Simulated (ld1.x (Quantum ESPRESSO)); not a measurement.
# An RRKJ potential for germanium, from input to tests

Task: generate the file, and judge it by its errors in other configurations, its logarithmic derivatives, its ghosts and its cutoff.

The numbers are computed with ld1.x (Quantum ESPRESSO) 7.5 (PBE, scalar-relativistic, spin-unpolarised reference atom).

## (1) Settings

Typed settings, in words:

- element: germanium (Ge, Z = 32)
- type: norm-conserving RRKJ (Kleinman–Bylander form)
- frozen core: [Ar] 3d10
- valence charge: 4
- reference configuration: 4s2 4p2
- partial waves: 4p (bound): rc 2.35 bohr; 4d channel at 0.05 Ry: rc 1.85 bohr; 4s (bound): rc 1.50 bohr
- local potential: the s channel
- core correction: Bessel-smoothed model core, default radius (core density twice the valence density)

The nodes and maxima of the atom's own shells, from an earlier all-electron run, set the scale for the radii.

All-electron outer shells of the reference configuration (PBE, scalar-relativistic, ld1.x):

```csv
shell,level (eV),outermost node (bohr),outermost maximum (bohr)
3p,-115.62,0.23,0.54
3d,-29.31,–,0.50
4s,-11.73,0.77,1.75
4p,-3.90,0.82,2.22
```

## (2) Generating the potential

Contents of Ge.in:

```
 &input
   title='Ge', zed=32., rel=1, dft='PBE', iswitch=3,
   config='[Ar] 3d10 4s2 4p2 4d-2',
   nld=3, rlderiv=2.55, eminld=-3.0, emaxld=5.0, deld=0.02
 /
 &inputp
   pseudotype=2, tm=.false., rho0=0.01, lloc=0,
   nlcc=.true., new_core_ps=.true.,
   file_pseudopw='Ge.UPF', file_wfcaegen='ae.wfc', file_wfcncgen='nc.wfc', file_beta='beta', file_chi='chi'
 /
3
4P  2  1   2.00   0.00  2.35  2.35  0.0
4D  3  2  -2.00   0.05  1.85  1.85  0.0
4S  1  0   2.00   0.00  1.50  1.50  0.0
 &test
   configts(1)='4s2 4p2'
 /
```

Started as:

```bash
ld1.x < Ge.in > Ge.out
```

Output in Ge.out (without the banner and most projector matrices):

```text
     Program LD1 v.7.5
     --------------------------- All-electron run ----------------------------

     Ge
     scalar relativistic calculation

     atomic number is 32.00
     dft =PBE   lsd =0 sic =0 latt =0  beta=0.20 tr2=1.0E-14
     Exchange-correlation= PBE
                           (   1   4   3   4   0   0   0)
     mesh =1207 r(mesh) = 100.41023 a.u. xmin = -7.00 dx = 0.01250
     1 Ry =  13.60569312 eV, c = 137.03599908

     n l     nl                  e(Ry)          e(Ha)          e(eV)
     1 0     1S 1( 2.00)      -805.6314      -402.8157    -10961.1741
     2 0     2S 1( 2.00)      -100.8250       -50.4125     -1371.7939
     2 1     2P 1( 6.00)       -88.1036       -44.0518     -1198.7111
     3 0     3S 1( 2.00)       -12.3839        -6.1919      -168.4909
     3 1     3P 1( 6.00)        -8.4979        -4.2490      -115.6205
     3 2     3D 1(10.00)        -2.1543        -1.0772       -29.3109
     4 0     4S 1( 2.00)        -0.8622        -0.4311       -11.7311
     4 1     4P 1( 2.00)        -0.2863        -0.1431        -3.8953

     final scf error:  3.0E-15 reached in  36 iterations

     Etot =   -4197.669992 Ry,   -2098.834996 Ha,  -57112.209742 eV

     Ekin =    4273.695468 Ry,    2136.847734 Ha,   58146.589038 eV
     Encl =  -10116.689522 Ry,   -5058.344761 Ha, -137644.573051 eV
     Eh   =    1804.321722 Ry,     902.160861 Ha,   24549.047641 eV
     Exc  =    -158.997660 Ry,     -79.498830 Ha,   -2163.273369 eV

     normalization and overlap integrals

     s(1S/1S) =  1.000000  <r> =   0.0470  <r2> =    0.0030  r(max) =   0.0309
     s(2S/2S) =  1.000000  <r> =   0.2100  <r2> =    0.0520  r(max) =   0.1754
     s(2P/2P) =  1.000000  <r> =   0.1837  <r2> =    0.0414  r(max) =   0.1418
     s(3S/3S) =  1.000000  <r> =   0.6242  <r2> =    0.4495  r(max) =   0.5402
     s(3P/3P) =  1.000000  <r> =   0.6470  <r2> =    0.4929  r(max) =   0.5402
     s(3D/3D) =  1.000000  <r> =   0.7365  <r2> =    0.6969  r(max) =   0.5012
     s(4S/4S) =  1.000000  <r> =   2.1162  <r2> =    5.1841  r(max) =   1.7494
     s(4P/4P) =  1.000000  <r> =   2.8993  <r2> =   10.0650  r(max) =   2.2184

     ------------------------ End of All-electron run ------------------------

     --------------------- Generating NC pseudopotential ---------------------

      Generating local pot.: lloc=0, matching radius rcloc =   1.5000

      Computing core charge for nlcc:

       r > 1.38 : true rho core
      Core charge pseudized with two Bessel functions
      Integrated core pseudo-charge :   8.85

      Wfc   4P  rcut= 2.361  Estimated cut-off energy=       31.26 Ry
      This function has    0 nodes for 0 < r <    2.361

      Wfc   4D  rcut= 1.839  Estimated cut-off energy=       64.94 Ry
      This function has    0 nodes for 0 < r <    1.839

     ------------------- End of pseudopotential generation -------------------

     [... the all-electron block is printed once more ...]


     Computing logarithmic derivative in   2.56135
     Computing logarithmic derivative in   2.56135
     Computing the partial wave expansion
       no projector for channel:   0
     R is outside the sphere for l=    1 j= 0.00
     R is outside the sphere for l=    2 j= 0.00

     ---------------------- Testing the pseudopotential ----------------------

     Ge
     scalar relativistic calculation

     atomic number is 32.00   valence charge is  4.00
     dft =PBE   lsd =0 sic =0 latt =0  beta=0.20 tr2=1.0E-14
     mesh =1207 r(mesh) = 100.41023 xmin = -7.00 dx = 0.01250

     n l     nl             e AE (Ry)        e PS (Ry)    De AE-PS (Ry)
     1 0     4S   1( 2.00)       -0.86222       -0.86222        0.00000
     2 1     4P   1( 2.00)       -0.28630       -0.28630        0.00000

     eps = 7.9E-15  iter =  6

     Etot =   -4197.669992 Ry,   -2098.834996 Ha,  -57112.209742 eV
     Etotps =   -22.613722 Ry,     -11.306861 Ha,    -307.675361 eV

     Ekin =       2.586076 Ry,       1.293038 Ha,      35.185361 eV
     Encl =     -13.596453 Ry,      -6.798226 Ha,    -184.989165 eV
     Ehrt =       5.816088 Ry,       2.908044 Ha,      79.131908 eV
     Ecxc =     -17.456140 Ry,      -8.728070 Ha,    -237.502890 eV
     (Ecc =     -14.914092 Ry,      -7.457046 Ha,    -202.916558 eV)
     Epseu=       0.036707 Ry,       0.018354 Ha,       0.499426 eV

     ---------------------- End of pseudopotential test ----------------------
```

It took 1.5 s on 1 thread of Neoverse-V1, shared host. This counts the later configuration tests of the new file too.

All-electron and pseudo partial waves u(r) = r·R(r), from the program's wave files:

| r (bohr) | 4p AE | 4p PS |
| --- | --- | --- |
| 0.118 | 0.1462 | 0.0027 |
| 0.235 | -0.0187 | 0.0109 |
| 0.353 | -0.1930 | 0.0256 |
| 0.470 | -0.2468 | 0.0476 |
| 0.588 | -0.2043 | 0.0782 |
| 0.705 | -0.1109 | 0.1174 |
| 0.822 | 0.0012 | 0.1650 |
| 0.940 | 0.1148 | 0.2202 |
| 1.058 | 0.2197 | 0.2805 |
| 1.175 | 0.3110 | 0.3423 |
| 1.292 | 0.3885 | 0.4028 |
| 1.410 | 0.4530 | 0.4594 |
| 1.528 | 0.5049 | 0.5086 |
| 1.645 | 0.5451 | 0.5486 |
| 1.763 | 0.5756 | 0.5791 |
| 1.880 | 0.5970 | 0.6001 |
| 1.998 | 0.6110 | 0.6130 |
| 2.115 | 0.6183 | 0.6192 |
| 2.232 | 0.6200 | 0.6202 |
| 2.350 | 0.6171 | 0.6171 |
| 2.468 | 0.6103 | 0.6103 |
| 2.585 | 0.6003 | 0.6003 |
| 2.702 | 0.5878 | 0.5878 |
| 2.820 | 0.5731 | 0.5731 |
| 2.938 | 0.5569 | 0.5569 |
| 3.055 | 0.5396 | 0.5396 |

## (3) Testing the new file in other configurations

Contents of Ge.test.in:

```
 &input
   title='Ge', zed=32., rel=1, dft='PBE', iswitch=2,
   config='[Ar] 3d10 4s2 4p2 4d-2'
 /
 &test
   file_pseudo='Ge.UPF', nconf=8,
   configts(1)='4s2 4p2',
   configts(2)='4s2 4p1',
   configts(3)='4s2 4p0',
   configts(4)='4s1 4p0',
   configts(5)='4s2 4p2.3',
   configts(6)='4s2 4p1.5',
   configts(7)='4s1 4p2',
   configts(8)='4s1 4p3'
 /
```

Started as:

```bash
ld1.x < Ge.test.in > Ge.test.out
```

Ge.test.out, the pseudopotential blocks:

```text
     ---------------------- Testing the pseudopotential ----------------------

     Ge
     scalar relativistic calculation

     atomic number is 32.00   valence charge is  4.00
     dft =PBE   lsd =0 sic =0 latt =0  beta=0.20 tr2=1.0E-14
     mesh =1207 r(mesh) = 100.41023 xmin = -7.00 dx = 0.01250

     n l     nl             e AE (Ry)        e PS (Ry)    De AE-PS (Ry)
     1 0     4S   1( 2.00)       -0.86222       -0.86222        0.00000
     2 1     4P   1( 2.00)       -0.28630       -0.28630        0.00000

     eps = 1.7E-16  iter = 13

     Etot =   -4197.669992 Ry,   -2098.834996 Ha,  -57112.209742 eV
     Etotps =   -22.613722 Ry,     -11.306861 Ha,    -307.675363 eV

     Ekin =       2.586076 Ry,       1.293038 Ha,      35.185360 eV
     Encl =     -13.596453 Ry,      -6.798226 Ha,    -184.989167 eV
     Ehrt =       5.816088 Ry,       2.908044 Ha,      79.131909 eV
     Ecxc =     -17.456140 Ry,      -8.728070 Ha,    -237.502890 eV
     (Ecc =     -14.914092 Ry,      -7.457046 Ha,    -202.916558 eV)
     Epseu=       0.036707 Ry,       0.018354 Ha,       0.499426 eV

     ---------------------- End of pseudopotential test ----------------------

     ---------------------- Testing the pseudopotential ----------------------

     Ge
     [...]
     n l     nl             e AE (Ry)        e PS (Ry)    De AE-PS (Ry)
     1 0     4S   1( 2.00)       -1.45956       -1.46117        0.00161
     2 1     4P   1( 1.00)       -0.82628       -0.82718        0.00090

     eps = 3.2E-15  iter =  9

     Etot =   -4197.122869 Ry,   -2098.561434 Ha,  -57104.765750 eV
     Etotps =   -22.066209 Ry,     -11.033105 Ha,    -300.226072 eV
     dEtot_ae =       0.547123 Ry
     dEtot_ps =       0.547513 Ry,   Delta E=      -0.000389 Ry

     [...]
     ---------------------- End of pseudopotential test ----------------------

     ---------------------- Testing the pseudopotential ----------------------

     Ge
     [...]
     n l     nl             e AE (Ry)        e PS (Ry)    De AE-PS (Ry)
     1 0     4S   1( 2.00)       -2.14976       -2.15642        0.00666  !
     2 1     4P   1( 0.00)       -1.45571       -1.45994        0.00423

     eps = 4.6E-15  iter =  7

     Etot =   -4195.988126 Ry,   -2097.994063 Ha,  -57089.326796 eV
     Etotps =   -20.929020 Ry,     -10.464510 Ha,    -284.753822 eV
     dEtot_ae =       1.681865 Ry
     dEtot_ps =       1.684702 Ry,   Delta E=      -0.002837 Ry

     [...]
     ---------------------- End of pseudopotential test ----------------------

     ---------------------- Testing the pseudopotential ----------------------

     Ge
     [...]
     n l     nl             e AE (Ry)        e PS (Ry)    De AE-PS (Ry)
     1 0     4S   1( 1.00)       -2.97339       -2.99721        0.02381  !
     2 1     4P   1( 0.00)       -2.20993       -2.22522        0.01528  !

     eps = 2.1E-15  iter =  5

     Etot =   -4193.431031 Ry,   -2096.715516 Ha,  -57054.535744 eV
     Etotps =   -18.357213 Ry,      -9.178607 Ha,    -249.762610 eV
     dEtot_ae =       4.238961 Ry
     dEtot_ps =       4.256509 Ry,   Delta E=      -0.017548 Ry

     [...]
     ---------------------- End of pseudopotential test ----------------------

     ---------------------- Testing the pseudopotential ----------------------

     Ge
     [...]
     n l     nl             e AE (Ry)        e PS (Ry)    De AE-PS (Ry)
     1 0     4S   1( 2.00)       -0.70960       -0.70951       -0.00009
     2 1     4P   1( 2.30)       -0.14906       -0.14903       -0.00003

     eps = 2.9E-15  iter = 17

     Etot =   -4197.734933 Ry,   -2098.867466 Ha,  -57113.093307 eV
     Etotps =   -22.678659 Ry,     -11.339330 Ha,    -308.558881 eV
     dEtot_ae =      -0.064941 Ry
     dEtot_ps =      -0.064937 Ry,   Delta E=      -0.000003 Ry

     [...]
     ---------------------- End of pseudopotential test ----------------------

     ---------------------- Testing the pseudopotential ----------------------

     Ge
     [...]
     n l     nl             e AE (Ry)        e PS (Ry)    De AE-PS (Ry)
     1 0     4S   1( 2.00)       -1.14653       -1.14703        0.00050
     2 1     4P   1( 1.50)       -0.54268       -0.54293        0.00025

     eps = 4.6E-15  iter = 13

     Etot =   -4197.464058 Ry,   -2098.732029 Ha,  -57109.407861 eV
     Etotps =   -22.407709 Ry,     -11.203854 Ha,    -304.872406 eV
     dEtot_ae =       0.205934 Ry
     dEtot_ps =       0.206014 Ry,   Delta E=      -0.000079 Ry

     [...]
     ---------------------- End of pseudopotential test ----------------------

     ---------------------- Testing the pseudopotential ----------------------

     Ge
     [...]
     n l     nl             e AE (Ry)        e PS (Ry)    De AE-PS (Ry)
     1 0     4S   1( 1.00)       -1.53157       -1.53700        0.00542  !
     2 1     4P   1( 2.00)       -0.88375       -0.88595        0.00220

     eps = 4.1E-16  iter =  9

     Etot =   -4196.482228 Ry,   -2098.241114 Ha,  -57096.049396 eV
     Etotps =   -21.423579 Ry,     -10.711790 Ha,    -291.482644 eV
     dEtot_ae =       1.187763 Ry
     dEtot_ps =       1.190143 Ry,   Delta E=      -0.002379 Ry

     [...]
     ---------------------- End of pseudopotential test ----------------------

     ---------------------- Testing the pseudopotential ----------------------

     Ge
     [...]
     n l     nl             e AE (Ry)        e PS (Ry)    De AE-PS (Ry)
     1 0     4S   1( 1.00)       -0.93246       -0.93512        0.00266
     2 1     4P   1( 3.00)       -0.33685       -0.33726        0.00041

     eps = 2.7E-15  iter = 16

     Etot =   -4197.084042 Ry,   -2098.542021 Ha,  -57104.237489 eV
     Etotps =   -22.026615 Ry,     -11.013308 Ha,    -299.687367 eV
     dEtot_ae =       0.585950 Ry
     dEtot_ps =       0.587107 Ry,   Delta E=      -0.001157 Ry

     [...]
     ---------------------- End of pseudopotential test ----------------------
```

Excitation and ionisation energies from 4s2 4p2, with the error of the potential.

| valence configuration | charge | ΔE all-electron (eV) | error AE − PS (meV) |
| --- | --- | --- | --- |
| 4s2 4p1 | +1 | 7.444 | -5.3 |
| 4s2 4p0 | +2 | 22.883 | -39 |
| 4s1 4p0 | +3 | 57.674 | -239 |
| 4s2 4p2.3 | -0.3 | -0.884 | 0.0 |
| 4s2 4p1.5 | +0.5 | 2.802 | -1.1 |
| 4s1 4p2 | +1 | 16.160 | -32 |
| 4s1 4p3 | 0 | 7.972 | -16 |

## (4) Scattering by logarithmic derivatives

Taken from the files of the generation run. The phase is arctan(r·u′/u) with u = r·R, unwrapped, with energies in Ry. A pole is an energy at which the radial function vanishes at the test radius. The pseudo phase is shifted by a multiple of π to meet the all-electron one at the reference energy. Levels narrower than the energy grid can be missing from the poles. The last column is the largest difference on the grid between −1 and +1 Ry.

| channel | radius (bohr) | reference (Ry) | poles AE | poles PS | window around the reference with phases within 0.05 rad (Ry) | largest difference near zero (rad) |
| --- | --- | --- | --- | --- | --- | --- |
| s | 2.56 | -0.86 | 0.13 | 0.12 | below 2.4 | 0.004 |
| p | 2.56 | -0.29 | 1.28 | 1.28 | below 4.2 | 0.000 |
| d | 2.56 | 0.05 | -2.13, 3.32 | 3.16 | -2.0 to 1.0 | 0.028 |

Phases (rad) along the scan:

| E (Ry) | d AE | d PS | p AE | p PS |
| --- | --- | --- | --- | --- |
| -3.00 | 1.344 | -1.784 | 1.312 | 1.312 |
| -2.52 | 1.311 | -1.802 | 1.279 | 1.279 |
| -2.04 | -1.754 | -1.824 | 1.230 | 1.230 |
| -1.56 | -1.840 | -1.853 | 1.147 | 1.147 |
| -1.08 | -1.887 | -1.893 | 0.974 | 0.974 |
| -0.60 | -1.952 | -1.955 | 0.457 | 0.457 |
| -0.12 | -2.060 | -2.061 | -0.765 | -0.765 |
| 0.36 | -2.283 | -2.284 | -1.300 | -1.300 |
| 0.84 | -2.873 | -2.901 | -1.482 | -1.482 |
| 1.32 | -3.869 | -3.924 | -1.578 | -1.577 |
| 1.80 | -4.345 | -4.380 | -1.645 | -1.644 |
| 2.28 | -4.535 | -4.561 | -1.705 | -1.703 |
| 2.76 | -4.636 | -4.657 | -1.771 | -1.768 |
| 3.24 | -4.703 | -4.721 | -1.860 | -1.853 |
| 3.72 | -4.756 | -4.773 | -2.012 | -1.996 |
| 4.20 | -4.806 | -4.820 | -2.362 | -2.313 |
| 4.68 | -4.860 | -4.870 | -3.279 | -3.154 |

## (5) Plane-wave convergence, by spherical Bessel functions

A separate test, outside the generator: the pseudo-atom's Hamiltonian at the reference potential is diagonalised in spherical Bessel functions j_l(qr) that vanish at 20 bohr, with q² up to the cutoff.

All-electron valence levels (Ry): 4p -0.2863, 4s -0.8622. The lowest levels of each channel (Ry) by cutoff; the last column sums, over occupied levels, occupation times the distance from the level at 400 Ry. A positive value at high cutoff is not a bound level.

| cutoff (Ry) | p #1 | d #1 | s #1 | f #1 | Σ f·Δε (mRy) |
| --- | --- | --- | --- | --- | --- |
| 8 | -0.2735 | 0.0532 | -0.8131 | 0.1080 | 123.9 |
| 10 | -0.2758 | 0.0532 | -0.8371 | 0.1080 | 71.2 |
| 15 | -0.2834 | 0.0531 | -0.8544 | 0.1080 | 21.4 |
| 18 | -0.2851 | 0.0529 | -0.8553 | 0.1080 | 16.2 |
| 21 | -0.2859 | 0.0526 | -0.8555 | 0.1080 | 14.1 |
| 30 | -0.2863 | -1.6365 | -0.8588 | 0.1080 | 6.9 |
| 35 | -0.2863 | -4.3876 | -0.8607 | 0.1080 | 3.0 |
| 40 | -0.2863 | -5.7769 | -0.8616 | 0.1080 | 1.2 |
| 45 | -0.2863 | -6.1094 | -0.8618 | 0.1080 | 0.8 |
| 50 | -0.2863 | -6.2139 | -0.8618 | 0.1080 | 0.8 |
| 55 | -0.2863 | -6.2154 | -0.8619 | 0.1080 | 0.7 |
| 400 | -0.2863 | -6.2634 | -0.8622 | 0.1080 | 0.0 |

The sum stays within 10 mRy from 30 Ry and within 1 mRy from 45 Ry. The sum leaves out empty levels, which can need more. Ghost test: ghost state, bound below the all-electron valence or empty levels of the same l: d at -85.2 eV.

## (6) Results

| quantity | value |
| --- | --- |
| cutoffs for 10 and 1 mRy, occupied levels | 30 Ry and 45 Ry |
| bound ghosts | d at -85.22 eV |
| largest test error (AE − PS) | -239 meV, for 4s1 4p0 |
| largest phase difference near zero energy, channels read | 0.028 rad |

In words: It has a bound ghost (d), a state that the atom doesn't have, and that rules the file out. The worst unpolarised test, 4s1 4p0, is off by 239 meV on 57.7 eV; by total energies transferability rates as poor. That test lies far up in energy; among those under 40 eV, nearer to bonding, the largest error is 39 meV. By its cutoff, 30 Ry for the looser tolerance, it is soft on the atom at that tolerance. The slowest occupied level is 4s: taken alone it needs 40 Ry to come within 1 mRy, against 21 Ry for 4p. Near zero energy the phases of the channels with partial waves agree within 0.028 rad. These are tests on the free atom; a crystal test is still owed.
